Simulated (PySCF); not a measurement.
# GaSiH5 (SMILES [SiH3][GaH2]): levels of theory compared

Wanted: a comparison of 3 runs (HF/STO-3G, PBE0/def2-SVP, CCSD(T)/6-311G**) of GaSiH5. 

The results are computed with PySCF 2.14.0.

## Step 1: The system as given

The species is GaSiH5 (7 atoms), meant as a singlet with charge 0. SMILES: `[SiH3][GaH2]`. Geometry: a GFN2-xTB relaxation, a rough one for these elements and not checked as a minimum.

Bond lengths: Si1–Ga2 2.406 Å, Si1–H3 1.476 Å, Si1–H4 1.477 Å, Si1–H5 1.477 Å, Ga2–H6 1.617 Å, Ga2–H7 1.617 Å. Angles: Si1–Ga2–H6 127.6°, Si1–Ga2–H7 127.0°, Ga2–Si1–H3 112.1°, Ga2–Si1–H4 111.1°, Ga2–Si1–H5 112.6°, H6–Ga2–H7 105.5°, H3–Si1–H4 107.0°, H3–Si1–H5 106.8°, H4–Si1–H5 107.0°.

## Step 2: Energy and forces at HF/STO-3G (run 1)

Contents of job.py:

```python
from pyscf import gto

mol = gto.M(
    atom='''
Si    -0.788130    -0.468980    -0.560650
Ga     0.970610     0.587670     0.696720
H     -1.968650    -0.762140     0.275980
H     -0.334410    -1.752770    -1.132970
H     -1.258820     0.362250    -1.686530
H      0.826030     1.765350     1.795400
H      2.553380     0.268620     0.612040
''',
    verbose=4,
    charge=0,
    max_memory=1860,
    spin=0,
    basis='sto-3g',
)

myscf = mol.RHF()
myscf.conv_tol = 1e-10
myscf.kernel()
if not myscf.converged:
    myscf = myscf.newton().run(myscf.mo_coeff, myscf.mo_occ)

e_tot = myscf.e_tot
print('E(%s) = %.9f' % ('HF', e_tot))
grad = myscf.nuc_grad_method().kernel()
myscf.analyze()
```

The run is started by

```
$ OMP_NUM_THREADS=1 python job.py
```

The program printed:

```text
PySCF version 2.14.0

[... 80 lines left out ...]
SCF not converged.
[... 77 lines left out ...]
One-electron Energy =                -3373.658318277422950
[... 8 lines left out ...]
MO #4   energy= -41.8604203221664  occ= 2
[... 6 lines left out ...]
MO #11  energy= -3.97064393920874  occ= 2
[... 6 lines left out ...]
MO #18  energy= -0.420357200367762 occ= 2
[... 6 lines left out ...]
MO #25  energy= -0.252591333793471 occ= 2
[... 6 lines left out ...]
MO #32  energy= 0.614837374325033  occ= 0
[... 42 lines left out ...]
Dipole moment(X, Y, Z, Debye): -0.34910, -0.19895, -0.23593
```

It took 2.2 s on 1 thread of Intel Xeon at 2.70GHz, shared host; peak memory 0.12 GiB.

## Step 3: Energy and forces at PBE0/def2-SVP (run 2)

Contents of input.xyz:

```xyz
7
GaH5Si
Si    -0.788130    -0.468980    -0.560650
Ga     0.970610     0.587670     0.696720
H     -1.968650    -0.762140     0.275980
H     -0.334410    -1.752770    -1.132970
H     -1.258820     0.362250    -1.686530
H      0.826030     1.765350     1.795400
H      2.553380     0.268620     0.612040
```

Contents of run.py:

```python
import pyscf.grad
from pyscf import gto, dft

system = gto.M(
    atom='input.xyz',
    basis='def2-svp',
    max_memory=1860,
    verbose=4,
    spin=0,
    charge=0,
)

mf = dft.RKS(system)
mf.xc = 'pbe0'
mf.grids.level = 5
mf.conv_tol = 1e-10
mf.kernel()
if not mf.converged:
    mf = mf.newton().run(mf.mo_coeff, mf.mo_occ)

etot = mf.e_tot
print('E(%s) = %.9f' % ('PBE0', etot))
grad = mf.Gradients().kernel()
mf.analyze()
```

The run is started by

```
$ OMP_NUM_THREADS=1 python run.py
```

The program printed:

```text
PySCF version 2.14.0

[... 101 lines left out ...]
MO #5   energy= -40.7681027307887  occ= 2
[... 13 lines left out ...]
MO #19  energy= -0.85470359075326  occ= 2
[... 13 lines left out ...]
MO #33  energy= 0.137583532020479  occ= 0
[... 13 lines left out ...]
MO #47  energy= 0.571345130459274  occ= 0
[... 13 lines left out ...]
MO #61  energy= 1.58420556404086   occ= 0
[... 13 lines left out ...]
MO #75  energy= 2.48559098134859   occ= 0
[... 85 lines left out ...]
Dipole moment(X, Y, Z, Debye): -0.33948, -0.16658, -0.23163
```

Run time: 21 s. Hardware: 1 thread of Intel Xeon at 2.70GHz, shared host; peak memory 0.73 GiB.

## Step 4: A single-point energy at CCSD(T)/6-311G(d,p) (run 3)

Contents of input.py:

```python
# [SiH3][GaH2]
from pyscf import gto, cc

mol = gto.Mole()
mol.atom = '''
Si  -0.788130  -0.468980  -0.560650
Ga   0.970610   0.587670   0.696720
H   -1.968650  -0.762140   0.275980
H   -0.334410  -1.752770  -1.132970
H   -1.258820   0.362250  -1.686530
H    0.826030   1.765350   1.795400
H    2.553380   0.268620   0.612040
'''
mol.max_memory = 1860
mol.verbose = 4
mol.spin = 0
mol.basis = '6-311g**'
mol.build()

mf = mol.RHF()
mf.conv_tol = 1e-10
mf.kernel()
if not mf.converged:
    mf = mf.newton().run(mf.mo_coeff, mf.mo_occ)

mycc = cc.CCSD(mf, frozen=14)
mycc.kernel()
e_t = mycc.ccsd_t()
e_final = mycc.e_tot + e_t
print('E(%s) = %.9f' % ('CCSD(T)', e_final))
mf.analyze()
```

The run is started by

```
$ OMP_NUM_THREADS=1 python input.py
```

The program printed:

```text
PySCF version 2.14.0

[... 104 lines left out ...]
MO #5   energy= -42.5023943643435  occ= 2
[... 18 lines left out ...]
MO #24  energy= -0.405872305628549 occ= 2
[... 18 lines left out ...]
MO #43  energy= 0.498897906861776  occ= 0
[... 18 lines left out ...]
MO #62  energy= 1.53359339385131   occ= 0
[... 18 lines left out ...]
MO #81  energy= 2.631506120553     occ= 0
[... 18 lines left out ...]
MO #100 energy= 793.119716265716   occ= 0
[... 110 lines left out ...]
Dipole moment(X, Y, Z, Debye): -0.41526, -0.21041, -0.27967
```

Wall time 27 s (1 thread of Intel Xeon at 2.70GHz, shared host); peak memory 0.53 GiB.

## Step 5: The series

| run | level | integration grid | task | frozen core orbitals | energy (Eh) | dipole moment (D) of the reference | HOMO energy (eV) | LUMO energy (eV) | wall time |
| --- | --- | --- | --- | --- | --- | --- | --- | --- | --- |
| 1 | HF/STO-3G | – | gradient | – | -2189.351960 | 0.47 | -6.87 | 4.50 | 2.2 s |
| 2 | PBE0/def2-SVP | 5 | gradient | – | -2216.595346 | 0.44 | -7.97 | -2.18 | 21 s |
| 3 | CCSD(T)/6-311G** | – | energy | 14 | -2215.409699 | 0.54 | -10.48 | 0.47 | 27 s |

## Step 6: Outcome

| quantity | value |
| --- | --- |
| run 3: total energy | -2215.40970 Eh |
| run 3: dipole moment (Hartree–Fock density) | 0.54 D |
| run 3: HOMO energy (Hartree–Fock orbitals) | -10.48 eV |
| run 3: LUMO energy (Hartree–Fock orbitals) | 0.47 eV |
| run 3: HOMO–LUMO gap (Hartree–Fock orbitals) | 10.95 eV |
| run 3: correlation energy (14 core orbitals frozen) | -383.7 mEh |
| run 3: (T) correction | -10.70 mEh |
| run 3: T1 diagnostic | 0.012 |

In words: In run 1 the basis is minimal, so dipoles, gaps and forces are rough. All runs together took 50 s, the longest 27 s.
